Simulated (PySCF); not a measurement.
# B2H6OSSi: NMR shifts at several levels of theory

How much do the NMR shifts of B2H6OSSi (`BOBS[SiH3]`) depend on the level of theory, and what does each level cost?

The runs use PySCF 2.14.0, with density-fitted response routines of our own; the level of theory stands in each step. All values are computed, except where a source is named. Atoms count from 0, in the outputs and in this text.

## 1. Starting geometry

11 atoms, charge 0, multiplicity 1; geometry from: GFN2-xTB. The atoms were then displaced at random by about 0.01 Å, so the start is not that level's minimum.

Bonds of the start (Å): B0–O1 1.30, O1–B2 1.31, B2–S3 1.76, S3–Si4 2.15, B0–H5 1.16, B0–H6 1.20, B2–H7 1.18, Si4–H8 1.48, Si4–H9 1.45, Si4–H10 1.45.

## 2. Geometry optimisation at PBE0-D3(BJ)/def2-SVP

What the job is given:

```
{"job": {"xc": "PBE0", "basis": "def2-SVP", "d3": "d3bj", "grid": 1, "shake": 0.01, "kind": "geom"}, "charge": 0, "multiplicity": 1}
B      1.825390     0.707240     0.243800
O      1.190140    -0.227940    -0.401900
B      0.541700    -1.173470    -1.035920
S     -1.193050    -1.384510    -0.868980
Si    -1.807030     0.182820     0.469730
H      2.223690     0.530690     1.318820
H      1.940560     1.782760    -0.278650
H      1.143680    -1.920900    -1.730900
H     -1.118780     0.014750     1.774520
H     -3.241660    -0.012370     0.596200
H     -1.466530     1.475100    -0.102380
```

Command:

```console
OMP_NUM_THREADS=1 python probes_run.py task.json out
```

The driver reads the jobs from task.json and runs them one after another.

Log:

```text
step   0  E = -815.59847042  max force = 0.029344
step   1  E = -815.60499420  max force = 0.007031
step   2  E = -815.60497343  max force = 0.005104
step   3  E = -815.60515656  max force = 0.002658
step   4  E = -815.60518903  max force = 0.000559
step   5  E = -815.60519154  max force = 0.000377
optimisation converged
```

Wall time 20 s (1 thread of Arm Neoverse V2, shared host); peak memory 0.44 GiB.

Step by step:

```
step  energy from step 0 (eV)  largest force component (eV/Å)
   0                   0.0000                          1.5089
   1                  -0.1775                          0.3615
   2                  -0.1770                          0.2625
   3                  -0.1819                          0.1367
   4                  -0.1828                          0.0287
   5                  -0.1829                          0.0194
```

Close pairs (by a distance rule), those that changed most:

```csv
bond,before (Å),after (Å),change (Å)
B2–S3,1.755,1.812,+0.057
B0–H5,1.160,1.209,+0.049
Si4–H10,1.454,1.492,+0.038
Si4–H9,1.453,1.489,+0.036
B0–O1,1.302,1.337,+0.035
O1–B2,1.310,1.338,+0.028
B2–H7,1.185,1.206,+0.021
S3–Si4,2.151,2.160,+0.009
```

The end geometry stands in the next job.

```
                         at the end point                value
  point group (found at 0.08 Å tolerance)                   Cs
rotational constants (GHz, main isotopes)  4.369, 2.266, 1.540
                        dipole moment (D)                 0.99
```

## 3. Nuclear shieldings: PBE0/pcSseg-2

What the job is given:

```
{"job": {"kind": "nmr", "xc": "PBE0", "basis": "pcSseg-2", "pop": false}, "charge": 0, "multiplicity": 1}
B      1.776020     0.802555     0.307834
O      1.111869    -0.163121    -0.336243
B      0.468868    -1.137989    -0.989719
S     -1.321587    -1.390829    -0.868902
Si    -1.884457     0.185333     0.496729
H      2.197058     0.570191     1.417509
H      1.921610     1.870424    -0.241411
H      1.083136    -1.896260    -1.698583
H     -1.203315     0.018348     1.813368
H     -3.358441     0.062976     0.668472
H     -1.547422     1.525248    -0.066101
```

Method: GIAO PBE0/pcSseg-2 NMR shielding, non-relativistic, gas phase.

Log:

```text
coarse grid: 10232 points
cycle   1  E = -815.9124484794  dE =  2.821e-01  |g| = 6.002e-01  |ddm| = 2.365e+00
cycle   2  E = -815.7913288959  dE =  1.211e-01  |g| = 1.006e+00  |ddm| = 7.292e-01
cycle   3  E = -815.9752849240  dE = -1.840e-01  |g| = 9.480e-02  |ddm| = 4.575e-01
cycle   4  E = -815.9768961559  dE = -1.611e-03  |g| = 4.590e-02  |ddm| = 1.178e-01
cycle   5  E = -815.9774282160  dE = -5.321e-04  |g| = 4.201e-03  |ddm| = 4.949e-02
cycle   6  E = -815.9774304631  dE = -2.247e-06  |g| = 1.884e-03  |ddm| = 6.547e-03
final grid: 89528 points
cycle   7  E = -815.9895121345  dE = -7.601e-05  |g| = 6.535e-03  |ddm| = 4.902e-02
cycle   8  E = -815.9895063635  dE =  5.771e-06  |g| = 8.706e-03  |ddm| = 9.570e-03
cycle   9  E = -815.9895195171  dE = -1.315e-05  |g| = 1.241e-03  |ddm| = 4.981e-03
cycle  10  E = -815.9895197856  dE = -2.685e-07  |g| = 3.150e-04  |ddm| = 1.063e-03
cycle  11  E = -815.9895198100  dE = -2.447e-08  |g| = 6.831e-05  |ddm| = 3.653e-04
cycle  12  E = -815.9895198114  dE = -1.366e-09  |g| = 1.067e-05  |ddm| = 8.512e-05
cycle  13  E = -815.9895198114  dE = -2.706e-11  |g| = 4.283e-06  |ddm| = 1.346e-05
converged SCF energy = -815.9895198114

GIAO shielding tensors (ppm)
atom      isotropic    diamagn.    paramagn.     s11        s22        s33       span
  0 B       53.641     195.879    -142.238      1.679     55.366    103.876    102.197
  1 O       12.068     410.479    -398.411   -140.968     53.060    124.111    265.079
  2 B       58.055     195.833    -137.778      8.477     66.362     99.326     90.850
  3 S      655.682    1059.146    -403.465    439.574    721.124    806.347    366.773
  4 Si     402.299     879.930    -477.631    369.085    391.839    445.972     76.887
  5 H       25.702      29.818      -4.116     24.892     25.307     26.906      2.014
  6 H       25.697      29.756      -4.060     24.890     25.336     26.864      1.974
  7 H       25.375      27.096      -1.721     22.898     23.268     29.958      7.060
  8 H       26.716      30.704      -3.989     23.535     24.758     31.854      8.319
  9 H       26.810      28.574      -1.764     23.520     24.760     32.151      8.631
 10 H       26.717      30.708      -3.991     23.540     24.767     31.845      8.305
```

It took 31 s on 1 thread of Arm Neoverse V2, shared host; peak memory 1.1 GiB.

The references, computed at this level on geometries of the same kind, shield at (ppm): 1H TMS 31.25, 29Si TMS 341.3, 17O H2O 328.2, 11B BF3·OEt2 99.1, 33S CS2 503. Their shielding less the atom's gives the shift. The references are single molecules in the gas phase, so shifts against H2O, NH3, PH3, H3PO4 or CFCl3 are not on the usual liquid scales and can be off by tens of ppm. Atoms listed in one row are averaged.

| atoms | environment | σ (ppm) | δ (ppm) |
| --- | --- | --- | --- |
| H7 | hydrogen on a boron bonded to O, S | 25.37 | 5.87 |
| H5, H6 | hydrogen on a boron bonded to O | 25.70 | 5.55 |
| H8, H9, H10 | hydrogen on a silicon bonded to S | 26.75 | 4.50 |
| B0 | boron bonded to O, 2 H | 53.6 | 45.4 |
| B2 | boron bonded to O, S, H | 58.1 | 41.0 |
| O1 | oxygen bonded to 2 B | 12.1 | 316.1 |
| S3 | sulfur bonded to B, Si | 656 | -153 |
| Si4 | silicon bonded to S, 3 H | 402.3 | -61.0 |

## 4. NMR shieldings: mPW1PW91/pcSseg-2

Settings changed since step 3:

```diff
@@ -1,2 +1,2 @@
-{"job": {"kind": "nmr", "xc": "PBE0", "basis": "pcSseg-2", "pop": false}, "charge": 0, "multiplicity": 1}
+{"job": {"kind": "nmr", "xc": "mPW1PW91", "basis": "pcSseg-2", "pop": false}, "charge": 0, "multiplicity": 1}
 B      1.776020     0.802555     0.307834
```

With the program's defaults for keys left out, this is: GIAO mPW1PW91/pcSseg-2 NMR shielding, non-relativistic, gas phase.

Log:

```text
coarse grid: 10232 points
cycle   1  E = -816.3277468591  dE =  2.821e-01  |g| = 6.183e-01  |ddm| = 2.343e+00
cycle   2  E = -816.1994929016  dE =  1.283e-01  |g| = 1.035e+00  |ddm| = 7.471e-01
cycle   3  E = -816.3941277083  dE = -1.946e-01  |g| = 9.749e-02  |ddm| = 4.691e-01
cycle   4  E = -816.3958432670  dE = -1.716e-03  |g| = 4.743e-02  |ddm| = 1.215e-01
cycle   5  E = -816.3964093920  dE = -5.661e-04  |g| = 4.165e-03  |ddm| = 5.055e-02
cycle   6  E = -816.3964116193  dE = -2.227e-06  |g| = 1.966e-03  |ddm| = 6.645e-03
final grid: 89528 points
cycle   7  E = -816.4071951628  dE = -6.958e-05  |g| = 4.601e-03  |ddm| = 4.712e-02
cycle   8  E = -816.4071930875  dE =  2.075e-06  |g| = 5.690e-03  |ddm| = 7.120e-03
cycle   9  E = -816.4071988160  dE = -5.728e-06  |g| = 9.680e-04  |ddm| = 3.590e-03
cycle  10  E = -816.4071989697  dE = -1.538e-07  |g| = 2.796e-04  |ddm| = 7.654e-04
cycle  11  E = -816.4071989877  dE = -1.801e-08  |g| = 6.077e-05  |ddm| = 3.062e-04
cycle  12  E = -816.4071989889  dE = -1.164e-09  |g| = 5.329e-06  |ddm| = 7.764e-05
cycle  13  E = -816.4071989889  dE = -8.185e-12  |g| = 1.942e-06  |ddm| = 6.546e-06
converged SCF energy = -816.4071989889

GIAO shielding tensors (ppm)
atom      isotropic    diamagn.    paramagn.     s11        s22        s33       span
  0 B       54.026     195.900    -141.874      2.754     55.600    103.726    100.971
  1 O       14.554     410.820    -396.267   -136.074     54.518    125.217    261.291
  2 B       58.010     195.907    -137.897      8.493     66.502     99.035     90.542
  3 S      652.873    1059.393    -406.520    437.134    716.938    804.547    367.413
  4 Si     400.160     880.062    -479.902    367.116    389.694    443.670     76.554
  5 H       25.794      29.881      -4.087     24.991     25.377     27.015      2.024
  6 H       25.789      29.818      -4.030     24.989     25.405     26.973      1.984
  7 H       25.454      27.113      -1.659     22.988     23.360     30.014      7.026
  8 H       26.792      30.817      -4.026     23.625     24.846     31.903      8.278
  9 H       26.886      28.628      -1.743     23.604     24.839     32.213      8.609
 10 H       26.793      30.822      -4.028     23.630     24.856     31.894      8.264
```

Run time: 31 s. Hardware: 1 thread of Arm Neoverse V2, shared host; peak memory 1.1 GiB.

In short: δ B0 45.1, B2 41.1, O1 312.5, S3 -153, H7 5.84, H5 5.50 ppm (means over like atoms).

## 5. Nuclear shieldings: WP04/pcSseg-2

Settings changed since step 4:

```diff
@@ -1,2 +1,2 @@
-{"job": {"kind": "nmr", "xc": "mPW1PW91", "basis": "pcSseg-2", "pop": false}, "charge": 0, "multiplicity": 1}
+{"job": {"kind": "nmr", "xc": "WP04", "basis": "pcSseg-2", "pop": false}, "charge": 0, "multiplicity": 1}
 B      1.776020     0.802555     0.307834
```

Level: GIAO WP04/pcSseg-2 NMR shielding, non-relativistic, gas phase.

Log:

```text
coarse grid: 10232 points
cycle   1  E = -826.4615095869  dE =  2.477e-01  |g| = 9.749e-01  |ddm| = 2.359e+00
cycle   2  E = -825.9249973457  dE =  5.365e-01  |g| = 1.873e+00  |ddm| = 1.249e+00
cycle   3  E = -826.6059967479  dE = -6.810e-01  |g| = 2.476e-01  |ddm| = 9.016e-01
cycle   4  E = -826.6162496551  dE = -1.025e-02  |g| = 1.123e-01  |ddm| = 2.629e-01
cycle   5  E = -826.6194071894  dE = -3.158e-03  |g| = 1.839e-02  |ddm| = 1.361e-01
cycle   6  E = -826.6194911643  dE = -8.397e-05  |g| = 6.334e-03  |ddm| = 2.963e-02
cycle   7  E = -826.6195025295  dE = -1.137e-05  |g| = 1.683e-03  |ddm| = 7.787e-03
cycle   8  E = -826.6195032707  dE = -7.412e-07  |g| = 4.034e-04  |ddm| = 2.037e-03
final grid: 89528 points
cycle   9  E = -826.6353447761  dE = -1.258e-04  |g| = 3.796e-03  |ddm| = 6.523e-02
cycle  10  E = -826.6353443455  dE =  4.305e-07  |g| = 3.720e-03  |ddm| = 8.938e-03
cycle  11  E = -826.6353477010  dE = -3.355e-06  |g| = 9.316e-04  |ddm| = 5.155e-03
cycle  12  E = -826.6353478958  dE = -1.948e-07  |g| = 4.666e-04  |ddm| = 1.118e-03
cycle  13  E = -826.6353479319  dE = -3.613e-08  |g| = 1.508e-04  |ddm| = 2.677e-04
cycle  14  E = -826.6353479366  dE = -4.699e-09  |g| = 2.098e-05  |ddm| = 1.206e-04
cycle  15  E = -826.6353479367  dE = -8.549e-11  |g| = 6.508e-06  |ddm| = 2.332e-05
converged SCF energy = -826.6353479367

GIAO shielding tensors (ppm)
atom      isotropic    diamagn.    paramagn.     s11        s22        s33       span
  0 B       51.240     194.601    -143.361      4.263     52.538     96.920     92.658
  1 O       40.170     400.767    -360.597    -86.304     71.633    135.181    221.485
  2 B       51.392     194.512    -143.120      0.404     62.689     91.082     90.678
  3 S      615.298    1062.926    -447.628    411.893    666.424    767.576    355.683
  4 Si     379.556     881.612    -502.056    348.568    368.939    421.160     72.593
  5 H       26.790      30.571      -3.781     26.007     26.231     28.133      2.126
  6 H       26.784      30.512      -3.728     26.001     26.258     28.094      2.093
  7 H       26.345      28.252      -1.907     24.032     24.431     30.572      6.540
  8 H       27.645      31.504      -3.859     24.650     25.814     32.469      7.819
  9 H       27.777      28.907      -1.130     24.625     25.768     32.937      8.312
 10 H       27.647      31.508      -3.861     24.655     25.824     32.462      7.808
```

It took 34 s on 1 thread of Arm Neoverse V2, shared host; peak memory 1.1 GiB.

This run: δ B0 43.0, B2 42.8, O1 273.9, S3 -147, H7 5.27, H5 4.82 ppm (means over like atoms).

## 6. Nuclear shieldings: B97-2/pcSseg-2

Settings changed since step 5:

```diff
@@ -1,2 +1,2 @@
-{"job": {"kind": "nmr", "xc": "WP04", "basis": "pcSseg-2", "pop": false}, "charge": 0, "multiplicity": 1}
+{"job": {"kind": "nmr", "xc": "B97-2", "basis": "pcSseg-2", "pop": false}, "charge": 0, "multiplicity": 1}
 B      1.776020     0.802555     0.307834
```

With the program's defaults for keys left out, this is: GIAO B97-2/pcSseg-2 NMR shielding, non-relativistic, gas phase.

Log:

```text
coarse grid: 10232 points
cycle   1  E = -816.3218566772  dE =  2.718e-01  |g| = 6.345e-01  |ddm| = 2.346e+00
cycle   2  E = -816.1687064180  dE =  1.532e-01  |g| = 1.097e+00  |ddm| = 7.985e-01
cycle   3  E = -816.3921925116  dE = -2.235e-01  |g| = 1.061e-01  |ddm| = 5.095e-01
cycle   4  E = -816.3942893466  dE = -2.097e-03  |g| = 5.145e-02  |ddm| = 1.330e-01
cycle   5  E = -816.3949694228  dE = -6.801e-04  |g| = 4.486e-03  |ddm| = 5.609e-02
cycle   6  E = -816.3949725815  dE = -3.159e-06  |g| = 2.410e-03  |ddm| = 7.694e-03
final grid: 89528 points
cycle   7  E = -816.4074701276  dE = -9.485e-05  |g| = 5.280e-03  |ddm| = 4.591e-02
cycle   8  E = -816.4074676317  dE =  2.496e-06  |g| = 5.749e-03  |ddm| = 6.720e-03
cycle   9  E = -816.4074730454  dE = -5.414e-06  |g| = 1.734e-03  |ddm| = 3.688e-03
cycle  10  E = -816.4074735816  dE = -5.363e-07  |g| = 3.000e-04  |ddm| = 1.040e-03
cycle  11  E = -816.4074736010  dE = -1.932e-08  |g| = 7.807e-05  |ddm| = 3.352e-04
cycle  12  E = -816.4074736027  dE = -1.760e-09  |g| = 1.367e-05  |ddm| = 9.895e-05
cycle  13  E = -816.4074736028  dE = -4.616e-11  |g| = 4.641e-06  |ddm| = 2.059e-05
converged SCF energy = -816.4074736028

GIAO shielding tensors (ppm)
atom      isotropic    diamagn.    paramagn.     s11        s22        s33       span
  0 B       57.039     196.142    -139.103      8.716     58.438    103.963     95.247
  1 O       25.368     411.166    -385.798   -118.801     63.420    131.486    250.287
  2 B       60.538     196.065    -135.527     13.179     69.183     99.250     86.072
  3 S      658.906    1059.745    -400.838    451.659    718.042    807.017    355.358
  4 Si     406.460     880.190    -473.729    374.414    396.012    448.956     74.542
  5 H       25.942      29.954      -4.012     25.142     25.495     27.189      2.047
  6 H       25.937      29.887      -3.950     25.141     25.520     27.150      2.009
  7 H       25.594      27.112      -1.517     23.101     23.541     30.141      7.040
  8 H       26.904      31.038      -4.134     23.764     24.970     31.978      8.214
  9 H       27.007      28.736      -1.728     23.746     24.970     32.307      8.561
 10 H       26.906      31.042      -4.137     23.769     24.979     31.969      8.201
```

Run time: 33 s. Hardware: 1 thread of Arm Neoverse V2, shared host; peak memory 1.1 GiB.

This run: δ B0 43.1, B2 39.6, O1 300.9, S3 -152, H7 5.76, H5 5.42 ppm (means over like atoms).

## 7. NMR shieldings: BHandHLYP/pcSseg-2

Settings changed since step 6:

```diff
@@ -1,2 +1,2 @@
-{"job": {"kind": "nmr", "xc": "B97-2", "basis": "pcSseg-2", "pop": false}, "charge": 0, "multiplicity": 1}
+{"job": {"kind": "nmr", "xc": "BHandHLYP", "basis": "pcSseg-2", "pop": false}, "charge": 0, "multiplicity": 1}
 B      1.776020     0.802555     0.307834
```

Level: GIAO BHandHLYP/pcSseg-2 NMR shielding, non-relativistic, gas phase.

Log:

```text
coarse grid: 10232 points
cycle   1  E = -816.2720191660  dE =  3.267e-01  |g| = 5.901e-01  |ddm| = 2.305e+00
cycle   2  E = -816.2597857928  dE =  1.223e-02  |g| = 6.914e-01  |ddm| = 6.089e-01
cycle   3  E = -816.3414376193  dE = -8.165e-02  |g| = 6.703e-02  |ddm| = 3.134e-01
cycle   4  E = -816.3422796417  dE = -8.420e-04  |g| = 3.501e-02  |ddm| = 1.034e-01
cycle   5  E = -816.3425851714  dE = -3.055e-04  |g| = 3.168e-03  |ddm| = 3.482e-02
cycle   6  E = -816.3425876004  dE = -2.429e-06  |g| = 9.129e-04  |ddm| = 4.969e-03
final grid: 89528 points
cycle   7  E = -816.3501175242  dE = -2.840e-05  |g| = 1.789e-03  |ddm| = 2.868e-02
cycle   8  E = -816.3501177124  dE = -1.882e-07  |g| = 1.361e-03  |ddm| = 3.193e-03
cycle   9  E = -816.3501180842  dE = -3.718e-07  |g| = 2.907e-04  |ddm| = 1.135e-03
cycle  10  E = -816.3501180964  dE = -1.218e-08  |g| = 1.147e-04  |ddm| = 2.066e-04
cycle  11  E = -816.3501180990  dE = -2.616e-09  |g| = 2.356e-05  |ddm| = 9.260e-05
cycle  12  E = -816.3501180992  dE = -1.205e-10  |g| = 5.377e-06  |ddm| = 1.983e-05
converged SCF energy = -816.3501180992

GIAO shielding tensors (ppm)
atom      isotropic    diamagn.    paramagn.     s11        s22        s33       span
  0 B       57.825     193.370    -135.545      7.503     60.158    105.814     98.311
  1 O       36.726     413.673    -376.947   -110.696     76.207    144.668    255.363
  2 B       60.186     193.014    -132.829     10.359     69.626    100.572     90.213
  3 S      660.114    1059.231    -399.117    440.434    716.028    823.879    383.445
  4 Si     404.682     878.416    -473.735    374.316    395.087    444.642     70.326
  5 H       26.158      29.808      -3.650     25.286     25.699     27.489      2.203
  6 H       26.152      29.748      -3.596     25.285     25.719     27.452      2.167
  7 H       25.813      27.315      -1.502     23.196     23.823     30.419      7.223
  8 H       27.102      30.786      -3.684     23.936     25.188     32.181      8.245
  9 H       27.182      28.695      -1.514     23.846     25.107     32.592      8.745
 10 H       27.104      30.791      -3.687     23.941     25.198     32.173      8.232
```

Run time: 32 s. Hardware: 1 thread of Arm Neoverse V2, shared host; peak memory 1.1 GiB.

This run: δ B0 45.7, B2 43.4, O1 289.9, S3 -160, H7 5.64, H5 5.29 ppm (means over like atoms).

## 8. Shielding tensors: CAM-B3LYP/pcSseg-2

Settings changed since step 7:

```diff
@@ -1,2 +1,2 @@
-{"job": {"kind": "nmr", "xc": "BHandHLYP", "basis": "pcSseg-2", "pop": false}, "charge": 0, "multiplicity": 1}
+{"job": {"kind": "nmr", "xc": "CAM-B3LYP", "basis": "pcSseg-2", "pop": false}, "charge": 0, "multiplicity": 1}
 B      1.776020     0.802555     0.307834
```

With the program's defaults for keys left out, this is: GIAO CAM-B3LYP/pcSseg-2 NMR shielding, non-relativistic, gas phase.

Log:

```text
coarse grid: 10232 points
cycle   1  E = -816.2779361118  dE =  3.253e-01  |g| = 6.579e-01  |ddm| = 2.313e+00
cycle   2  E = -816.2308082140  dE =  4.713e-02  |g| = 8.823e-01  |ddm| = 6.982e-01
cycle   3  E = -816.3603976316  dE = -1.296e-01  |g| = 7.899e-02  |ddm| = 3.708e-01
cycle   4  E = -816.3616534878  dE = -1.256e-03  |g| = 3.955e-02  |ddm| = 1.128e-01
cycle   5  E = -816.3620066924  dE = -3.532e-04  |g| = 4.621e-03  |ddm| = 3.629e-02
cycle   6  E = -816.3620117633  dE = -5.071e-06  |g| = 1.327e-03  |ddm| = 7.482e-03
final grid: 89528 points
cycle   7  E = -816.3726542680  dE = -4.970e-05  |g| = 2.248e-03  |ddm| = 3.560e-02
cycle   8  E = -816.3726545399  dE = -2.719e-07  |g| = 1.683e-03  |ddm| = 3.839e-03
cycle   9  E = -816.3726550694  dE = -5.295e-07  |g| = 4.235e-04  |ddm| = 1.365e-03
cycle  10  E = -816.3726550936  dE = -2.416e-08  |g| = 1.806e-04  |ddm| = 2.897e-04
cycle  11  E = -816.3726550994  dE = -5.866e-09  |g| = 3.285e-05  |ddm| = 1.274e-04
cycle  12  E = -816.3726550997  dE = -2.369e-10  |g| = 7.464e-06  |ddm| = 2.850e-05
converged SCF energy = -816.3726550997

GIAO shielding tensors (ppm)
atom      isotropic    diamagn.    paramagn.     s11        s22        s33       span
  0 B       50.813     193.318    -142.504     -4.036     52.790    103.686    107.723
  1 O       15.915     408.158    -392.243   -139.878     57.026    130.597    270.474
  2 B       54.459     193.237    -138.778      1.476     63.310     98.590     97.114
  3 S      644.180    1059.142    -414.962    419.424    707.072    806.045    386.621
  4 Si     391.553     878.969    -487.416    358.844    380.431    435.384     76.540
  5 H       25.845      29.789      -3.944     25.009     25.462     27.064      2.055
  6 H       25.839      29.741      -3.902     25.007     25.492     27.020      2.013
  7 H       25.546      27.648      -2.102     23.083     23.466     30.090      7.007
  8 H       26.888      30.344      -3.456     23.746     24.976     31.942      8.196
  9 H       26.973      28.500      -1.527     23.681     24.945     32.292      8.611
 10 H       26.890      30.348      -3.458     23.750     24.985     31.933      8.183
```

Run time: 43 s. Hardware: 1 thread of Arm Neoverse V2, shared host; peak memory 1.3 GiB.

This run: δ B0 47.1, B2 43.4, O1 313.8, S3 -150, H7 5.79, H5 5.49 ppm (means over like atoms).

(Continued in part 2 of 2.)
